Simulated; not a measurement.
# C2H3F2Si (SMILES [H]/[C]=C\[SiH](F)F) at USVWN5/cc-pVDZ

What is the vertical doublet–quartet gap of C2H3F2Si at USVWN5/cc-pVDZ? 

The results are computed with an electronic-structure code.

50 further runs of the same task are left out: 50 set aside as unsound or not needed.

## Step 1: The molecule

C2H3F2Si has 8 atoms, charge 0, and is taken as a doublet. As SMILES, `[H]/[C]=C\[SiH](F)F`. Geometry: relaxed at PBE0-D4/def2-TZVP. This is one conformer, not always the lowest.

Bond lengths: C1–C2 1.305 Å, C2–Si3 1.846 Å, Si3–F4 1.588 Å, Si3–F5 1.588 Å, C1–H6 1.082 Å, C2–H7 1.091 Å, Si3–H8 1.473 Å. Angles: C1–C2–Si3 118.6°, C2–Si3–F4 110.3°, C2–Si3–F5 110.3°, F4–Si3–F5 106.1°, C1–C2–H7 120.9°, Si3–C2–H7 120.5°, C2–C1–H6 137.0°, C2–Si3–H8 112.0°, F4–Si3–H8 109.0°, F5–Si3–H8 108.9°.

## Step 2: A single-point energy at USVWN5/cc-pVDZ

Input file run.yaml:

```yaml
crystal:
  periodic: [false, false, false]
  atoms:
    - {symbol: C, position_ang: [0.855200, 0.475100, 1.494400]}
    - {symbol: C, position_ang: [0.948700, 0.119800, 0.241900]}
    - {symbol: Si, position_ang: [-0.602400, -0.240700, -0.691900]}
    - {symbol: F, position_ang: [-0.572000, -1.723000, -1.260300]}
    - {symbol: F, position_ang: [-0.719900, 0.713400, -1.955600]}
    - {symbol: H, position_ang: [0.063700, 0.635800, 2.215100]}
    - {symbol: H, position_ang: [1.921500, 0.036900, -0.245900]}
    - {symbol: H, position_ang: [-1.802600, -0.074200, 0.146400]}
basis:
  gaussian:
    orbitals: cc-pVDZ
magnetization:
  spin_polarized: true
  initial_magnetization: 1
hamiltonian:
  xc: {name: SVWN5}
accuracy: high
output: {orbitals: {seedname: orbitals}}
```

The run is started by

```console
dft run run.yaml --threads 1 --pin off --max-ram 3480MiB --events-out events.jsonl --progress --plain --runs-dir runs
```

Output:

```text
Warning: RAYON_NUM_THREADS=1 ignored (pool sized by the plan → 1); use --threads N
Functional definition: SVWN5
  name "SVWN5"
  exchange = slater_x
  correlation = vwn5_c
2002 factors; integrals over basis functions are off by at most 3.8e-9 eV
mean field evaluation 1: about -15341.4010 eV, gradient 4.0e1 eV
mean field evaluation 2: about -15331.8634 eV, gradient 6.2e1 eV
mean field evaluation 4: about -15348.4167 eV, gradient 4.6e0 eV
mean field evaluation 8: about -15348.5207 eV, gradient 5.8e-1 eV
mean field evaluation 16: about -15348.5224 eV, gradient 8.8e-5 eV
mean field -15348.52242047 eV, -564.0477953503 hartree, gradient 2.4e-8 eV, S^2 0.755913; 0 other end points of the search recorded, 0 dependent functions left out
reference -15348.52242366 eV, -564.0477954673 hartree; 24, 23 occupied and 65, 66 virtual orbitals, 2002 factors
Total energy: -15348.52242366 eV, -564.0477954673 hartree
```

It took 5.1 s on 1 thread of Arm Neoverse V2, shared host; peak memory 0.26 GiB.

## Step 3: The quartet at the same level

Input file job.yaml:

```yaml
basis:
  gaussian:
    orbitals: cc-pVDZ
crystal:
  periodic: [false, false, false]
  atoms:
    - {symbol: C, position_ang: [0.855200, 0.475100, 1.494400]}
    - {symbol: C, position_ang: [0.948700, 0.119800, 0.241900]}
    - {symbol: Si, position_ang: [-0.602400, -0.240700, -0.691900]}
    - {symbol: F, position_ang: [-0.572000, -1.723000, -1.260300]}
    - {symbol: F, position_ang: [-0.719900, 0.713400, -1.955600]}
    - {symbol: H, position_ang: [0.063700, 0.635800, 2.215100]}
    - {symbol: H, position_ang: [1.921500, 0.036900, -0.245900]}
    - {symbol: H, position_ang: [-1.802600, -0.074200, 0.146400]}
magnetization:
  spin_polarized: true
  initial_magnetization: 3
hamiltonian:
  xc: {name: SVWN5}
accuracy: high
output: {orbitals: {seedname: orbitals}}
```

The run is started by

```console
dft run job.yaml --threads 1 --pin off --max-ram 3480MiB --events-out events.jsonl --progress --plain --runs-dir runs
```

Output:

```text
Warning: RAYON_NUM_THREADS=1 ignored (pool sized by the plan → 1); use --threads N
[... 4 set-up lines as earlier in the session ...]
2002 factors; integrals over basis functions are off by at most 3.8e-9 eV
mean field evaluation 1: about -15326.6315 eV, gradient 4.9e1 eV
mean field evaluation 2: about -15166.6852 eV, gradient 1.3e2 eV
mean field evaluation 4: about -15341.5039 eV, gradient 2.2e1 eV
mean field evaluation 8: about -15343.7535 eV, gradient 1.1e-1 eV
mean field evaluation 16: about -15343.7492 eV, gradient 5.8e-5 eV
mean field -15343.74924923 eV, -563.8723845424 hartree, gradient 3.6e-8 eV, S^2 3.754624; 1 other end points of the search recorded, 0 dependent functions left out
reference -15343.74925240 eV, -563.8723846589 hartree; 25, 22 occupied and 64, 67 virtual orbitals, 2002 factors
Total energy: -15343.74925240 eV, -563.8723846589 hartree
```

Run time: 5.4 s. Hardware: 1 thread of Arm Neoverse V2, shared host; peak memory 0.26 GiB.

## Step 4: What came out

At USVWN5/cc-pVDZ:

| quantity | value |
| --- | --- |
| doublet: total energy | -564.04780 Eh |
| doublet: HOMO energy (highest over α and β) | -5.42 eV |
| doublet: LUMO energy (lowest over α and β) | -3.82 eV |
| doublet: ⟨S²⟩ | 0.756 |
| quartet: total energy | -563.87238 Eh |
| quartet: HOMO energy (highest over α and β) | -2.95 eV |
| quartet: ⟨S²⟩ | 3.755 |
| vertical energy of the quartet above the doublet | 4.773 eV |

In words: At this shape the quartet lies 4.77 eV (110 kcal/mol) above the doublet.
